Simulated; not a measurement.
**PBE/def2-SVP run of SiN2H6O (SMILES N[SiH](N)O)**

What is the electronic atomisation energy of SiN2H6O at PBE/def2-SVP? 

Program for the calculation: unnamed code.

86 further runs of the same task are left out: 86 set aside as unsound or not needed. Runs told in other sessions of the task aren't counted.

## 1. Starting point

SiN2H6O has 10 atoms, charge 0, and is taken as a singlet. As SMILES, `N[SiH](N)O`. The shape is that of a PBE0-D4/def2-TZVP optimisation. This is one conformer, not always the lowest.

Bond lengths: N1–Si2 1.713 Å, Si2–N3 1.706 Å, Si2–O4 1.648 Å, N1–H5 1.007 Å, N1–H6 1.007 Å, Si2–H7 1.482 Å, N3–H8 1.007 Å, N3–H9 1.006 Å, O4–H10 0.959 Å. Some angles: N1–Si2–N3 104.7°, N1–Si2–O4 106.6°, N3–Si2–O4 119.3°, N1–Si2–H7 118.9°, N3–Si2–H7 106.1°, O4–Si2–H7 102.2°, Si2–N1–H5 119.8°, Si2–N1–H6 119.6°, Si2–N3–H8 121.6°, Si2–N3–H9 120.9°.

## 2. A single-point energy at PBE/def2-SVP

File run.yaml:

```yaml
crystal:
  periodic: [false, false, false]
  atoms:
    - {symbol: "N", position_ang: [-0.775500, 1.215500, -0.137800]}
    - {symbol: Si, position_ang: [0.492300, 0.085700, 0.087100]}
    - {symbol: N, position_ang: [-0.248600, -1.249800, 0.847400]}
    - {symbol: O, position_ang: [1.206700, -0.118300, -1.384200]}
    - {symbol: H, position_ang: [-0.620700, 2.036300, -0.700200]}
    - {symbol: H, position_ang: [-1.413200, 1.405300, 0.618200]}
    - {symbol: H, position_ang: [1.642700, 0.459500, 0.944000]}
    - {symbol: H, position_ang: [-1.123500, -1.625000, 0.519700]}
    - {symbol: H, position_ang: [0.302300, -1.942900, 1.325300]}
    - {symbol: H, position_ang: [0.620800, -0.317400, -2.116600]}
basis:
  gaussian:
    orbitals: def2-SVP
hamiltonian:
  xc: pbe
accuracy: high
output:
  orbitals: {seedname: orbitals}
```

Command:

```console
$ dft run run.yaml --threads 1 --pin off --max-ram 3480MiB --events-out events.jsonl --progress --plain --runs-dir runs
```

The log of the run:

```text
Warning: RAYON_NUM_THREADS=1 ignored (pool sized by the plan → 1); use --threads N
Functional definition: PBE
  name "PBE"
  parameter kappa = 0.804
  parameter beta = 0.06672455060314922
  exchange = pbe_x(kappa = kappa, mu = beta*pi^2/3)
  correlation = pbe_c(beta = beta)
2071 factors; integrals over basis functions are off by at most 3.4e-9 eV
mean field evaluation 1: about -12971.3278 eV, gradient 9.5e1 eV
mean field evaluation 2: about -12933.9545 eV, gradient 1.6e2 eV
mean field evaluation 4: about -12988.5785 eV, gradient 4.5e0 eV
mean field evaluation 8: about -12988.6258 eV, gradient 3.6e-1 eV
mean field evaluation 16: about -12988.6261 eV, gradient 3.6e-6 eV
mean field -12988.62610261 eV, -477.3232052640 hartree, gradient 5.2e-8 eV, S^2 0.000000; 0 other end points of the search recorded, 0 dependent functions left out
reference -12988.62610591 eV, -477.3232053851 hartree; 21, 21 occupied and 69, 69 virtual orbitals, 2071 factors
Total energy: -12988.62610591 eV, -477.3232053851 hartree
```

Run time: 6.3 s. Hardware: 1 thread of Arm Neoverse V1, shared host; peak memory 0.23 GiB.

## 3. The H atom at the same level

File job.yaml:

```yaml
crystal:
  periodic: [false, false, false]
  atoms:
    - {symbol: H, position_ang: [0.000000, 0.000000, 0.000000]}
basis:
  gaussian: {orbitals: def2-SVP}
hamiltonian: {xc: {name: PBE}}
magnetization: {spin_polarized: true, initial_magnetization: 1}
accuracy: high
```

Command:

```console
$ dft run job.yaml --threads 1 --pin off --max-ram 3480MiB --events-out events.jsonl --progress --plain --runs-dir runs
```

The log of the run:

```text
Warning: RAYON_NUM_THREADS=1 ignored (pool sized by the plan → 1); use --threads N
[... 6 set-up lines as earlier in the session ...]
15 factors; integrals over basis functions are off by at most 8.9e-10 eV
mean field evaluation 1: about -13.5665 eV, gradient 4.0e-1 eV
mean field evaluation 2: about -13.5663 eV, gradient 4.0e-1 eV
mean field evaluation 4: about -13.5684 eV, gradient 5.7e-6 eV
mean field evaluation 8: about -13.5684 eV, gradient 2.0e-10 eV
mean field -13.56839668 eV, -0.4986293811 hartree, gradient 1.3e-10 eV, S^2 0.750000; 0 other end points of the search recorded, 0 dependent functions left out
reference -13.56839849 eV, -0.4986294476 hartree; 1, 0 occupied and 4, 5 virtual orbitals, 15 factors
Total energy: -13.56839849 eV, -0.4986294476 hartree
```

Wall time 0.14 s (1 thread of Arm Neoverse V1, shared host).

## 4. The N atom at the same level

File molecule.yaml:

```yaml
crystal:
  periodic: [false, false, false]
  atoms:
    - {symbol: N, position_ang: [0.000000, 0.000000, 0.000000]}
basis:
  gaussian:
    orbitals: def2-SVP
magnetization:
  spin_polarized: true
  initial_magnetization: 3
hamiltonian:
  xc: pbe
accuracy: high
```

Command:

```console
$ dft run molecule.yaml --threads 1 --pin off --max-ram 3480MiB --events-out events.jsonl --progress --plain --runs-dir runs
```

The log of the run:

```text
Warning: RAYON_NUM_THREADS=1 ignored (pool sized by the plan → 1); use --threads N
[... 6 set-up lines as earlier in the session ...]
95 factors; integrals over basis functions are off by at most 1.5e-9 eV
mean field evaluation 1: about -1481.9075 eV, gradient 6.2e0 eV
mean field evaluation 2: about -1481.9942 eV, gradient 4.7e0 eV
mean field evaluation 4: about -1482.1113 eV, gradient 1.4e-2 eV
mean field evaluation 8: about -1482.1111 eV, gradient 9.3e-6 eV
mean field -1482.11109517 eV, -54.4665781364 hartree, gradient 1.0e-9 eV, S^2 3.751994; 0 other end points of the search recorded, 0 dependent functions left out
reference -1482.11109625 eV, -54.4665781763 hartree; 5, 2 occupied and 9, 12 virtual orbitals, 95 factors
Total energy: -1482.11109625 eV, -54.4665781763 hartree
```

It took 0.28 s on 1 thread of Arm Neoverse V1, shared host.

## 5. The O atom

File input.yaml:

```yaml
crystal:
  periodic: [false, false, false]
  atoms:
    - {symbol: O, position_ang: [0.000000, 0.000000, 0.000000]}
basis:
  gaussian:
    orbitals: def2-SVP
magnetization:
  spin_polarized: true
  initial_magnetization: 2
hamiltonian:
  xc: pbe
accuracy: high
```

Run the same way, it converges to -74.91467 Eh (log not shown).

## 6. The Si atom, same level

File run.yaml:

```yaml
crystal:
  periodic: [false, false, false]
  atoms:
    - {symbol: Si, position_ang: [0.000000, 0.000000, 0.000000]}
basis:
  gaussian: {orbitals: def2-SVP}
magnetization: {spin_polarized: true, initial_magnetization: 2}
hamiltonian: {xc: {name: PBE}}
accuracy: high
```

Run the same way, it converges to -289.12416 Eh (log not shown).

## 7. Summary of results

Level: PBE/def2-SVP.

```
                     quantity          value
       molecule: total energy  -477.32321 Eh
        molecule: HOMO energy       -5.52 eV
        molecule: LUMO energy        0.78 eV
      molecule: HOMO–LUMO gap        6.30 eV
         H atom: total energy    -0.49863 Eh
                 H atom: ⟨S²⟩          0.750
         N atom: total energy   -54.46658 Eh
                 N atom: ⟨S²⟩          3.752
         O atom: total energy   -74.91467 Eh
                 O atom: ⟨S²⟩          2.002
        Si atom: total energy  -289.12416 Eh
                Si atom: ⟨S²⟩          2.003
electronic atomisation energy      36.992 eV
```

**Reading.** Taking the molecule apart into free atoms costs 36.99 eV (3569 kJ/mol), before zero-point energy and without spin-orbit coupling.
